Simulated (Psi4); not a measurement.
# UPBE0/6-31G(d) (spherical functions, sweep point 3) run of BHBr (SMILES [BH]Br)

What is the vertical electron affinity of BHBr at UPBE0/6-31G* (spherical functions, sweep point 3)? 

The calculation is run with Psi4 1.11.

4 further runs of the same task are left out: 4 set aside as unsound or not needed.

### 1 The structure to begin with

The species is BHBr (3 atoms), meant as a doublet with charge 0. As SMILES, `[BH]Br`. Geometry: relaxed at PBE0-D4/def2-TZVP.

Bond lengths: B1–Br2 1.868 Å, B1–H3 1.193 Å. Angles: Br2–B1–H3 123.6°.

### 2 A single-point energy at UPBE0/6-31G(d) (spherical functions, sweep point 3)

bbrh.in

```
memory 1600 mb

molecule geom {
  0 2
  B     -0.094500    -0.523000    -0.115700
  Br     1.181000     0.563200     0.709800
  H     -1.097400    -0.105000    -0.607300
  units angstrom
  symmetry c1
}

set {
  basis 6-31G*
  reference uks
  puream true
  scf_type pk
  dft_radial_points 35
  dft_spherical_points 110
  maxiter 150
}

E = energy('pbe0')
print_variables()
```

The run is started by

```bash
$ psi4 bbrh.in bbrh.out -n 1
```

bbrh.out:

```text
[...]
  Running in c1 symmetry.
[...]
  Nuclear repulsion =   58.623728353523035
[...]
  Multiplicity = 2
[...]
  Nalpha       = 21
  Nbeta        = 20
[...]
    Number of basis functions: 48
[...]
   @UKS iter   1: -2598.66471777011520   -1.45189e+00   2.92125e-02 ADIIS/DIIS
[...]
   @UKS iter   9: -2598.92676538053092   -6.03541e-09   4.13236e-07 DIIS
[...]
   @S^2 Observed:                7.524882488E-01
[...]
    Orbital Energies [Eh]
    ---------------------
    Alpha Occupied:
       1A   -483.259149     2A    -62.689795     3A    -56.463857
       4A    -56.462457     5A    -56.461788     6A     -8.812754
       7A     -6.863594     8A     -6.619498     9A     -6.613952
      10A     -6.611336    11A     -2.685188    12A     -2.683821
      13A     -2.681662    14A     -2.677182    15A     -2.676978
      16A     -0.830345    17A     -0.521588    18A     -0.412320
      19A     -0.349757    20A     -0.348213    21A     -0.222184
    Alpha Virtual:
      22A     -0.074965    23A      0.069349    24A      0.172913
      25A      0.244433    26A      0.318665    27A      0.329588
[...]
  @UKS Final Energy: -2598.92676538053092
   => Energetics <=
    Nuclear Repulsion Energy =             58.6237283535230347
    One-Electron Energy =               -3731.2143632925844940
    Two-Electron Energy =                1145.6229517522419883
    DFT Exchange-Correlation Energy =     -71.9590821937113958
    Empirical Dispersion Energy =           0.0000000000000000
    VV10 Nonlocal Energy =                  0.0000000000000000
    Total Energy =                      -2598.9267653805309237
[...]
 Multipole Moments:
 ------------------------------------------------------------------------------------
     Multipole            Electronic (a.u.)      Nuclear  (a.u.)        Total (a.u.)
 ------------------------------------------------------------------------------------
 L = 1.  Multiply by 2.5417464519 to convert [e a0] to [Debye]
 Dipole X            :          2.6677098           -2.8160972           -0.1483875
 Dipole Y            :          0.8691473           -0.7678435            0.1013038
 Dipole Z            :          0.0000000           -0.0000000            0.0000000
 Magnitude           :                                                    0.1796700
[...]
```

It took 2.3 s on 1 thread of Intel Xeon Platinum 8488C (Sapphire Rapids), shared host; peak memory 0.21 GiB.

### 3 The singlet anion, same level

bbrh.inp

```
memory 1600 MB

molecule {
  -1 1
  B     -0.094500    -0.523000    -0.115700
  Br     1.181000     0.563200     0.709800
  H     -1.097400    -0.105000    -0.607300
  symmetry c1
}

set {
  basis                6-31G*
  reference            rks
  puream               true
  scf_type             pk
  dft_radial_points    35
  dft_spherical_points 110
}

energy('pbe0')
```

The run is started by

```bash
$ psi4 bbrh.inp bbrh.out -n 1
```

bbrh.out:

```text
[...]
  Running in c1 symmetry.
[...]
  Nuclear repulsion =   58.623728353523035
[...]
  Multiplicity = 1
[...]
  Nalpha       = 21
  Nbeta        = 21
[...]
    Number of basis functions: 48
[...]
   @RKS iter   1: -2598.54882708386640   -1.33600e+00   2.99888e-02 DIIS/ADIIS
[...]
   @RKS iter   8: -2598.89599733676414   -1.09162e-08   6.09050e-07 DIIS
[...]
    Orbital Energies [Eh]
    ---------------------
    Doubly Occupied:
       1A   -483.015320     2A    -62.445919     3A    -56.219528
       4A    -56.218946     5A    -56.217928     6A     -8.568840
       7A     -6.524995     8A     -6.374388     9A     -6.371104
      10A     -6.367610    11A     -2.440531    12A     -2.439751
      13A     -2.436981    14A     -2.434265    15A     -2.433909
      16A     -0.583919    17A     -0.250115    18A     -0.146690
      19A     -0.116818    20A     -0.100344    21A      0.121319
[...]
  @RKS Final Energy: -2598.89599733676414
   => Energetics <=
    Nuclear Repulsion Energy =             58.6237283535230347
    One-Electron Energy =               -3741.4297998952392845
    Two-Electron Energy =                1156.0802043390285689
    DFT Exchange-Correlation Energy =     -72.1701301340762740
    Empirical Dispersion Energy =           0.0000000000000000
    VV10 Nonlocal Energy =                  0.0000000000000000
    Total Energy =                      -2598.8959973367641396
[...]
 Multipole Moments:
 ------------------------------------------------------------------------------------
     Multipole            Electronic (a.u.)      Nuclear  (a.u.)        Total (a.u.)
 ------------------------------------------------------------------------------------
 L = 1.  Multiply by 2.5417464519 to convert [e a0] to [Debye]
 Dipole X            :          4.2868680           -2.8160972            1.4707708
 Dipole Y            :          2.5897749           -0.7678435            1.8219314
 Dipole Z            :          0.0000000           -0.0000000            0.0000000
 Magnitude           :                                                    2.3414954
[...]
```

Wall time 2.1 s (1 thread of Intel Xeon Platinum 8488C (Sapphire Rapids), shared host); peak memory 0.22 GiB.

### 4 Results

Level: UPBE0/6-31G* (spherical functions, sweep point 3).

| quantity | value |
| --- | --- |
| doublet BHBr: total energy | -2598.92677 Eh |
| doublet BHBr: dipole moment | 0.46 D |
| doublet BHBr: HOMO energy (highest over α and β) | -6.05 eV |
| doublet BHBr: LUMO energy (lowest over α and β) | -2.04 eV |
| doublet BHBr: ⟨S²⟩ | 0.752 |
| singlet anion: total energy | -2598.89600 Eh |
| singlet anion: HOMO energy | 3.30 eV |
| singlet anion: LUMO energy | 5.69 eV |
| singlet anion: HOMO–LUMO gap (to an unbound level, set by the basis) | 2.39 eV |
| vertical electron affinity (to the singlet anion) | -0.837 eV |

The anion lies 0.84 eV (80.8 kJ/mol) above the neutral: the electron isn't bound at this level, and such a value depends on the basis. Without diffuse functions anions come out too high. The HOMO (singlet anion) lies at positive energy, 3.30 eV; only total energies tell whether the electron is bound.
